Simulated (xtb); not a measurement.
# ZrCl3F (ZrFCl3) at GFN0-xTB

Aim: the energy change on altering one bond length of ZrCl3F (ZrFCl3) at GFN0-xTB, from 2 runs. 

The results are computed with xtb 6.7.1.

1 further run of the same task is left out (set aside as unsound or not needed).

### 1 Starting point

ZrCl3F: 5 atoms, total charge 0, spin state singlet. As SMILES, `[F][Zr]([Cl])([Cl])[Cl]`. Geometry: a GFN2-xTB relaxation, a rough one for these elements and not checked as a minimum.

Bond lengths: Zr1–F2 1.833 Å, Zr1–Cl3 2.249 Å, Zr1–Cl4 2.249 Å, Zr1–Cl5 2.249 Å. Angles: F2–Zr1–Cl3 112.3°, F2–Zr1–Cl4 112.3°, F2–Zr1–Cl5 112.3°, Cl3–Zr1–Cl4 106.5°, Cl3–Zr1–Cl5 106.5°, Cl4–Zr1–Cl5 106.5°.

### 2 Energy and gradient at GFN0-xTB

.CHRG reads:

```
0
```

.UHF reads:

```
0
```

in.coord reads:

```
$coord angs
     0.0008700    -0.0010300     0.1455900  Zr
     0.0122000    -0.0152400     1.9787400  F
     2.0761000     0.0110800    -0.7211500  Cl
    -1.0490600     1.8043100    -0.6880100  Cl
    -1.0401100    -1.7991100    -0.7151700  Cl
$end
```

The run is started by

```bash
xtb in.coord --json --gfn 0 --grad > run.log 2> xtb.err
```

The log of the run:

```text
* xtb version 6.7.1
[...]
          :  # basis functions                  44          :
[...]
          :  # electrons                        32          :
[...]
 Zeroth order Hamiltonian       ...        0 min,  0.000 sec ( 12.506%)
[...]
         ::                     SUMMARY                     ::
         :::::::::::::::::::::::::::::::::::::::::::::::::::::
         :: total energy             -18.581550338174 Eh    ::
         :: gradient norm              0.039285327082 Eh/a0 ::
         :: HOMO-LUMO gap              4.447147188554 eV    ::
         ::.................................................::
         :: H0 energy                -18.394876077760 Eh    ::
         :: repulsion energy           0.060097713382 Eh    ::
         :: electrostat energy        -0.244994504388 Eh    ::
         :: -> Gsolv                   0.000000000000 Eh    ::
         ::    -> Gsasa                0.000000000000 Eh    ::
         ::    -> Gshift               0.000000000000 Eh    ::
         :: dispersion energy         -0.001777469408 Eh    ::
         :: short-range corr.          0.000000000000 Eh    ::
         :: add. restraining           0.000000000000 Eh    ::
         :: total charge              -0.000000000000 e     ::
         :::::::::::::::::::::::::::::::::::::::::::::::::::::
[...]
        16        2.0000           -0.4415671             -12.0157 (HOMO)
        17                         -0.2781375              -7.5685 (LUMO)
[...]
     #   Z          covCN         q      C6AA      α(0)
     1  40 Zr       2.846     1.154   285.285    34.995
     2   9 F        0.641    -0.300    12.398     4.059
     3  17 Cl       0.735    -0.284   105.962    15.733
     4  17 Cl       0.735    -0.284   105.963    15.733
     5  17 Cl       0.735    -0.284   105.962    15.733
[...]
     #   Z sym  total        # sym  WBO       # sym  WBO       # sym  WBO
 ---------------------------------------------------------------------------
     1  40 Zr   3.165 --     4 Cl   0.797     5 Cl   0.797     3 Cl   0.797
                             2 F    0.773
     2   9 F    0.790 --     1 Zr   0.773
     3  17 Cl   0.826 --     1 Zr   0.797
     4  17 Cl   0.826 --     1 Zr   0.797
     5  17 Cl   0.826 --     1 Zr   0.797
 ---------------------------------------------------------------------------
[...]
          | TOTAL ENERGY              -18.581550338174 Eh   |
          | GRADIENT NORM               0.039285327082 Eh/α |
          | HOMO-LUMO GAP               4.447147188554 eV   |
           -------------------------------------------------
[...]
```

Standard error:

```text
normal termination of xtb
```

Wall time 0.038 s (1 thread of Intel Xeon Platinum 8259CL at 2.50GHz (Skylake/Cascade Lake), shared host).

### 3 The distorted shape

.CHRG is that of step 2.

.UHF is that of step 2.

in.coord reads:

```
$coord angs
     0.3131660     0.5383980     0.4038200  Zr
     0.3244960     0.5241880     2.2369700  F
     2.3883960     0.5505080    -0.4629200  Cl
    -0.7367640     2.3437380    -0.4297800  Cl
    -1.0401100    -1.7991100    -0.7151700  Cl
$end
```

The run is started by

```bash
xtb in.coord --gfn 0 --grad > out.txt 2> xtb.err
```

The log of the run:

```text
* xtb version 6.7.1
[...]
          :  # basis functions                  44          :
[...]
          :  # electrons                        32          :
[...]
 Zeroth order Hamiltonian       ...        0 min,  0.000 sec ( 12.509%)
[...]
         ::                     SUMMARY                     ::
         :::::::::::::::::::::::::::::::::::::::::::::::::::::
         :: total energy             -18.568991678984 Eh    ::
         :: gradient norm              0.044430475103 Eh/a0 ::
         :: HOMO-LUMO gap              4.147126964018 eV    ::
         ::.................................................::
         :: H0 energy                -18.370133205129 Eh    ::
         :: repulsion energy           0.046993089841 Eh    ::
         :: electrostat energy        -0.244161431050 Eh    ::
         :: -> Gsolv                   0.000000000000 Eh    ::
         ::    -> Gsasa                0.000000000000 Eh    ::
         ::    -> Gshift               0.000000000000 Eh    ::
         :: dispersion energy         -0.001690132648 Eh    ::
         :: short-range corr.          0.000000000000 Eh    ::
         :: add. restraining           0.000000000000 Eh    ::
         :: total charge               0.000000000000 e     ::
         :::::::::::::::::::::::::::::::::::::::::::::::::::::
[...]
        16        2.0000           -0.4415285             -12.0146 (HOMO)
        17                         -0.2891244              -7.8675 (LUMO)
[...]
     #   Z          covCN         q      C6AA      α(0)
     1  40 Zr       2.698     1.128   288.740    35.313
     2   9 F        0.641    -0.304    12.445     4.067
     3  17 Cl       0.735    -0.294   106.286    15.757
     4  17 Cl       0.735    -0.294   106.288    15.757
     5  17 Cl       0.587    -0.235   103.694    15.555
[...]
     #   Z sym  total        # sym  WBO       # sym  WBO       # sym  WBO
 ---------------------------------------------------------------------------
     1  40 Zr   2.761 --     4 Cl   0.827     3 Cl   0.827     2 F    0.792
                             5 Cl   0.315
     2   9 F    0.805 --     1 Zr   0.792
     3  17 Cl   0.848 --     1 Zr   0.827
     4  17 Cl   0.848 --     1 Zr   0.827
     5  17 Cl   0.323 --     1 Zr   0.315
 ---------------------------------------------------------------------------
[...]
          | TOTAL ENERGY              -18.568991678984 Eh   |
          | GRADIENT NORM               0.044430475103 Eh/α |
          | HOMO-LUMO GAP               4.147126964018 eV   |
           -------------------------------------------------
[...]
```

Standard error:

```text
normal termination of xtb
```

Run time: 0.038 s. Hardware: 1 thread of Intel Xeon Platinum 8259CL at 2.50GHz (Skylake/Cascade Lake), shared host.

### 4 What came out

At GFN0-xTB:

| quantity | value |
| --- | --- |
| first shape: total energy | -18.58155 Eh |
| first shape: dipole moment | 1.29 D |
| first shape: HOMO energy | -12.02 eV |
| first shape: LUMO energy | -7.57 eV |
| first shape: HOMO–LUMO gap | 4.45 eV |
| first shape: dispersion energy | -4.67 kJ/mol |
| first shape: largest force on an atom | 1.468 eV/Å |
| first shape: mean polarisability (D4 model) | 86.3 bohr³ |
| distorted shape: total energy | -18.56899 Eh |
| distorted shape: dipole moment | 5.42 D |
| distorted shape: HOMO energy | -12.01 eV |
| distorted shape: LUMO energy | -7.87 eV |
| distorted shape: HOMO–LUMO gap | 4.15 eV |
| distorted shape: dispersion energy | -4.44 kJ/mol |
| distorted shape: largest force on an atom | 1.517 eV/Å |
| distorted shape: mean polarisability (D4 model) | 86.4 bohr³ |
| energy change with the Zr1–Cl5 bond stretched from 2.249 to 2.924 Å | 0.342 eV |

With the Zr1–Cl5 bond stretched from 2.249 to 2.924 Å the energy rises by 0.34 eV (7.9 kcal/mol). The first shape isn't relaxed at this level, so the change isn't measured from a minimum. The largest force (first shape) is 1.47 eV/Å: the shape isn't a stationary point for this species at this level.
